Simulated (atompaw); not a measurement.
# A PAW (atompaw) potential for Gd, from input to tests

Do these settings give a usable potential? It is generated, then checked for scattering, ghosts and hardness.

The numbers are computed with atompaw 4.2.0.5 (PBE, scalar-relativistic, spin-unpolarised reference atom).

### Step 1. Starting point

The settings as typed:

* element: gadolinium (Gd, Z = 64)
* type: PAW
* frozen core: [Kr] 4d10
* valence charge: 18
* reference configuration: 4f7 5s2 5p6 5d1 6s1.75 6p0.25
* partial waves: 5s (bound): rc 1.65 bohr; 6s (bound): rc 2.35 bohr; 5p (bound): rc 2.15 bohr; 6p (bound): rc 2.15 bohr; 5d (bound): rc 2.20 bohr; 5d channel at 0.5 Ry: rc 2.35 bohr; 4f (bound): rc 0.80 bohr; 4f channel at 0.35 Ry: rc 0.80 bohr
* local potential: troulliermartins scheme with l = 4 at 1 Ry, radius 1.90 bohr
* core correction: smooth core density matched at 1.70 bohr
* augmentation charge: besselshape compensation charge, radius 2.00 bohr; PAW radius 2.35 bohr; waves and projectors: custom rrkj vanderbiltortho

An earlier all-electron run gives the scale for the radii.

All-electron outer shells of the reference configuration (PBE, scalar-relativistic, ld1.x):

```tsv
shell	level (eV)	outermost node (bohr)	outermost maximum (bohr)
4p	-276.73	0.29	0.54
4d	-148.05	0.27	0.56
5s	-50.08	0.65	1.20
5p	-27.60	0.70	1.35
4f	-9.03	–	0.56
6s	-4.32	1.60	3.37
5d	-2.80	0.79	1.95
6p	-1.49	1.92	4.55
```

### Step 2. Generation

Contents of Gd.input:

```
Gd 64
GGA-PBE scalarrelativistic loggrid 2001 logderivrange -6 5 276
6 6 5 4 0 0
6 0 1.75
6 1 0.25
5 2 1
4 3 7
0 0 0
c
c
c
c
v
v
c
c
c
v
v
c
c
v
v
3
2.35 2.00 1.90 1.70
n
n
y
0.5
n
y
0.35
n
custom rrkj vanderbiltortho besselshape
4 1 troulliermartins
1.65
2.35
2.15
2.15
2.20
2.35
0.80
0.80
PWSCFOUT
UPFDX 0.0125d0 UPFXMIN -7.d0 UPFZMESH 64.d0
END
```

On the command line:

```console
$ atompaw < Gd.input > Gd.log
```

Output in the file Gd (summary file):

```text
 Completed calculations for Gd (AE)

 Exchange-correlation type: GGA, Perdew-Burke-Ernzerhof

 Radial integration grid is logarithmic 
 r0 =   1.0575335E-04 h =   6.7682145E-03   n =      2001 rmax =   8.0000000E+01

 Scalar relativistic calculation

 AEatom converged in  44 iterations
   nz     =  64.00
   delta  =       3.164737492658E-15

 All Electron Orbital energies:         
  n  l      occupancy      energy
  1  0      2.0000000E+00 -3.6826715E+03
  2  0      2.0000000E+00 -6.0807672E+02
  3  0      2.0000000E+00 -1.3482548E+02
  4  0      2.0000000E+00 -2.7177756E+01
  5  0      2.0000000E+00 -3.6806539E+00
  6  0      1.7500000E+00 -3.1765103E-01
  2  1      6.0000000E+00 -5.4108750E+02
  3  1      6.0000000E+00 -1.1407645E+02
  4  1      6.0000000E+00 -2.0339060E+01
  5  1      6.0000000E+00 -2.0284772E+00
  6  1      2.5000000E-01 -1.0960459E-01
  3  2      1.0000000E+01 -8.6701472E+01
  4  2      1.0000000E+01 -1.0881630E+01
  5  2      1.0000000E+00 -2.0571782E-01
  4  3      7.0000000E+00 -6.6375311E-01

 Total energy
   Total                    :   -22542.18801674620045

 ---
 Completed calculations for Gd (SC)

 Exchange-correlation type: GGA, Perdew-Burke-Ernzerhof

 Radial integration grid is logarithmic 
 r0 =   1.0575335E-04 h =   6.7682145E-03   n =      2001 rmax =   8.0000000E+01

 Scalar relativistic calculation

 SCatom converged in   4 iterations
   nz     =  64.00
   delta  =       2.432712252652E-15

 Valence Electron Orbital energies:         
  n  l      occupancy      energy
   5  0      2.0000000E+00 -3.6806539E+00
   6  0      1.7500000E+00 -3.1765103E-01
   5  1      6.0000000E+00 -2.0284772E+00
   6  1      2.5000000E-01 -1.0960459E-01
   5  2      1.0000000E+00 -2.0571782E-01
   4  3      7.0000000E+00 -6.6375311E-01

 Total energy
   Total                    :   -22542.18801674658243
   Valence                  :     -682.90348370522088

 PAW parameters: 
       lmax =            3
         rc =    2.3531227138187689     
        irc =         1480
   rc_shape =    2.0003020333123285     
    rc_vloc =    1.9077377561774296     
    rc_core =    1.7003799278187537     
   Vloc: Norm-conserving Troullier-Martins with l= 4;e=   1.0000E+00
   Projector type: RRKJ pseudization + Vanderbilt ortho.
   Bessel compensation charge shape zeroed at   2.0003E+00

 Number of basis functions     8
 No.   n  nodes  l      Energy         Cp coeff         Occ
  1    5    4    0   -0.3680654E+01 -0.3665479E+01  0.2000000E+01
  2    6    5    0   -0.3176510E+00 -0.1014728E+02  0.1750000E+01
  3    5    3    1   -0.2028477E+01 -0.6658626E+01  0.6000000E+01
  4    6    4    1   -0.1096046E+00 -0.5705317E+02  0.2500000E+00
  5    5    2    2   -0.2057178E+00  0.1909684E+03  0.1000000E+01
  6  999    3    2    0.5000000E+00  0.2265087E+02  0.0000000E+00
  7    4    0    3   -0.6637531E+00  0.1277006E+03  0.7000000E+01
  8  999    1    3    0.3500000E+00  0.2916104E+03  0.0000000E+00

 Eigenvalues of overlap operator (in the basis of projectors):
    1        6.77893746E-02
    2        3.49203315E-01
    3        4.53990267E-01
    4        2.47095989E+00
    5        8.70512820E+01
    6        1.41819285E+02
    7        3.39490132E+03
    8        6.99387530E+03

 Orbital leakage outside PAW augmentation regions
   orb  is_core?  %out_of_sphere
   1 0    T           0.00
   2 0    T           0.00
   3 0    T           0.00
   4 0    T           0.00
   5 0    F           2.53
   6 0    F          91.09
   2 1    T           0.00
   3 1    T           0.00
   4 1    T           0.00
   5 1    F           8.59
   6 1    F          97.08
   3 2    T           0.00
   4 2    T           0.00
   5 2    F          55.90
   4 3    F           1.55

 Summary of PAW energies
   Total valence energy     :   -682.90288494258346
   Smooth energy            :    149.13631505600540
   One center               :   -832.03919999858886
   Smooth kinetic           :    187.18163526162033
   Vloc energy              :    -35.26825287447586
   Smooth exch-corr         :    -27.08109578126984
   One-center xc            :   -469.91832019192850
```

Run time: 20 s. Hardware: 1 thread, shared host.

Partial waves on a coarse radial grid (AE all-electron, PS pseudo):

| r (bohr) | 4f AE | 4f PS | 6p AE | 6p PS |
| --- | --- | --- | --- | --- |
| 0.090 | 0.0573 | 0.0035 | -0.0071 | 0.0053 |
| 0.181 | 0.3185 | 0.0499 | 0.0744 | 0.0208 |
| 0.271 | 0.6379 | 0.2020 | 0.0065 | 0.0450 |
| 0.362 | 0.8881 | 0.4722 | -0.0796 | 0.0762 |
| 0.452 | 1.0307 | 0.7728 | -0.1111 | 0.1113 |
| 0.542 | 1.0826 | 0.9892 | -0.0897 | 0.1476 |
| 0.633 | 1.0719 | 1.0618 | -0.0371 | 0.1827 |
| 0.723 | 1.0245 | 1.0261 | 0.0247 | 0.2132 |
| 0.813 | 0.9582 | 0.9582 | 0.0826 | 0.2372 |
| 0.904 | 0.8835 | 0.8835 | 0.1302 | 0.2534 |
| 0.994 | 0.8085 | 0.8085 | 0.1638 | 0.2605 |
| 1.085 | 0.7353 | 0.7353 | 0.1841 | 0.2586 |
| 1.175 | 0.6672 | 0.6672 | 0.1917 | 0.2482 |
| 1.265 | 0.6041 | 0.6041 | 0.1886 | 0.2304 |
| 1.356 | 0.5455 | 0.5455 | 0.1766 | 0.2062 |
| 1.446 | 0.4928 | 0.4928 | 0.1577 | 0.1777 |
| 1.537 | 0.4444 | 0.4444 | 0.1333 | 0.1457 |
| 1.627 | 0.4012 | 0.4012 | 0.1053 | 0.1123 |
| 1.717 | 0.3622 | 0.3622 | 0.0748 | 0.0781 |
| 1.808 | 0.3267 | 0.3267 | 0.0422 | 0.0435 |
| 1.898 | 0.2952 | 0.2952 | 0.0092 | 0.0095 |
| 1.988 | 0.2668 | 0.2668 | -0.0239 | -0.0239 |
| 2.079 | 0.2411 | 0.2411 | -0.0571 | -0.0571 |
| 2.169 | 0.2183 | 0.2183 | -0.0892 | -0.0892 |
| 2.260 | 0.1976 | 0.1976 | -0.1207 | -0.1207 |
| 2.350 | 0.1792 | 0.1792 | -0.1507 | -0.1507 |

### Step 3. Logarithmic derivatives

Taken from the files of the generation run. The phase is arctan(r·u′/u) with u = r·R, unwrapped, with energies in Ry. A pole is an energy at which the radial function vanishes at the test radius. The pseudo phase is shifted by a multiple of π to meet the all-electron one at the reference energy. Levels narrower than the energy grid can be missing from the poles. The last column is the largest difference on the grid between −1 and +1 Ry.

```tsv
channel	radius (bohr)	reference (Ry)	poles AE	poles PS	window around the reference with phases within 0.05 rad (Ry)	largest difference near zero (rad)
s	2.35	-0.32	-3.40	-3.40, -1.50	above -1.5	0.007
p	2.35	-0.11	-1.42	-1.42	the whole range	0.000
d	2.35	-0.21	1.54	1.53	below 3.8	0.000
f	2.35	-0.66	-0.58	-0.58	the whole range	0.002
```

Phases (rad) along the scan:

```
E (Ry)    s AE    s PS    d AE    d PS
 -6.00   1.348   4.490   1.389   1.388
 -5.52   1.325   4.467   1.380   1.379
 -5.04   1.287   4.429   1.369   1.369
 -4.56   1.206   4.348   1.357   1.356
 -4.08   0.795   3.939   1.342   1.342
 -3.60  -1.424   1.717   1.324   1.323
 -3.12  -1.657   1.485   1.300   1.300
 -2.64  -1.731   1.411   1.268   1.267
 -2.16  -1.779   1.363   1.222   1.221
 -1.68  -1.824   1.317   1.147   1.147
 -1.20  -1.875  -1.874   1.007   1.006
 -0.72  -1.941  -1.940   0.657   0.657
 -0.24  -2.038  -2.038  -0.329  -0.329
  0.24  -2.202  -2.201  -1.124  -1.124
  0.72  -2.523  -2.520  -1.393  -1.393
  1.20  -3.156  -3.143  -1.516  -1.516
  1.68  -3.840  -3.823  -1.591  -1.591
  2.16  -4.207  -4.193  -1.647  -1.649
  2.64  -4.389  -4.377  -1.697  -1.701
  3.12  -4.493  -4.482  -1.749  -1.760
  3.60  -4.560  -4.549  -1.811  -1.839
  4.08  -4.607  -4.596  -1.896  -1.979
  4.56  -4.643  -4.631  -2.035  -2.351
```

### Step 4. Plane-wave convergence, by spherical Bessel functions

A separate test, outside the generator: the pseudo-atom's Hamiltonian at the reference potential is diagonalised in spherical Bessel functions j_l(qr) that vanish at 20 bohr, with q² up to the cutoff.

All-electron valence levels (Ry): 5s -3.6807, 6s -0.3177, 5p -2.0285, 6p -0.1096, 5d -0.2057, 4f -0.6638. The lowest levels of each channel (Ry) by cutoff; the last column sums, over occupied levels, occupation times the distance from the level at 400 Ry. A positive value at high cutoff is not a bound level.

| cutoff (Ry) | s #1 | s #2 | s #3 | p #1 | p #2 | d #1 | f #1 | Σ f·Δε (mRy) |
| --- | --- | --- | --- | --- | --- | --- | --- | --- |
| 8 | -3.6492 | -0.2942 | -0.0076 | -1.9376 | -0.0957 | -0.0830 | 0.0853 | 6017.0 |
| 15 | -3.6785 | -0.3159 | -0.0108 | -2.0265 | -0.1070 | -0.1972 | 0.0853 | 5269.8 |
| 25 | -3.6804 | -0.3182 | -0.1153 | -2.0283 | -0.1095 | -0.2056 | 0.0853 | 5244.3 |
| 40 | -3.6805 | -1.5041 | -0.3176 | -2.0285 | -0.1096 | -0.2057 | 0.0853 | 5241.8 |
| 55 | -3.6806 | -1.5188 | -0.3177 | -2.0285 | -0.1096 | -0.2057 | 0.0853 | 5241.5 |
| 90 | -3.6806 | -1.5191 | -0.3177 | -2.0285 | -0.1096 | -0.2057 | 0.0852 | 5241.0 |
| 120 | -3.6806 | -1.5196 | -0.3177 | -2.0285 | -0.1096 | -0.2057 | -0.0917 | 4002.5 |
| 180 | -3.6806 | -1.5196 | -0.3177 | -2.0285 | -0.1096 | -0.2057 | -0.6342 | 204.8 |
| 260 | -3.6806 | -1.5197 | -0.3177 | -2.0285 | -0.1096 | -0.2057 | -0.6607 | 19.3 |
| 300 | -3.6806 | -1.5197 | -0.3177 | -2.0285 | -0.1096 | -0.2057 | -0.6623 | 8.3 |
| 400 | -3.6806 | -1.5197 | -0.3177 | -2.0285 | -0.1096 | -0.2057 | -0.6635 | 0.0 |

The sum stays within 10 mRy from 300 Ry and within 1 mRy only somewhere over 300 Ry. The sum leaves out empty levels, which can need more. Ghost test: ghost state, bound below the all-electron valence or empty levels of the same l: s at -20.7 eV.

### Step 5. Summary of results

```
                                                quantity                                              value
               cutoffs for 10 and 1 mRy, occupied levels                             300 Ry and over 300 Ry
                                            bound ghosts                                     s at -20.68 eV
largest phase difference near zero energy, channels read                                          0.007 rad
         lowest eigenvalue of the overlap (Bessel basis)                                          0.093 (s)
        share of valence orbitals outside the PAW sphere  5s 3 %, 6s 91 %, 5p 9 %, 6p 97 %, 5d 56 %, 4f 2 %
                                                UPF file                                            written
```

A bound ghost (s) makes it unfit for use: electrons can fall into a state that the atom doesn't have. By its cutoff, 300 Ry for the looser tolerance, it is very hard. The tighter tolerance needs over 300 Ry, and converged work needs a cutoff nearer that. The slowest occupied level is 4f: taken alone it needs over 300 Ry to come within 1 mRy, against 21 Ry for 6p. Near zero energy the phases of the channels with partial waves agree within 0.007 rad. The pseudo curves have a pole with no partner nearby in the atom's: s at -1.50 Ry. These are tests on the free atom; a crystal test is still owed.
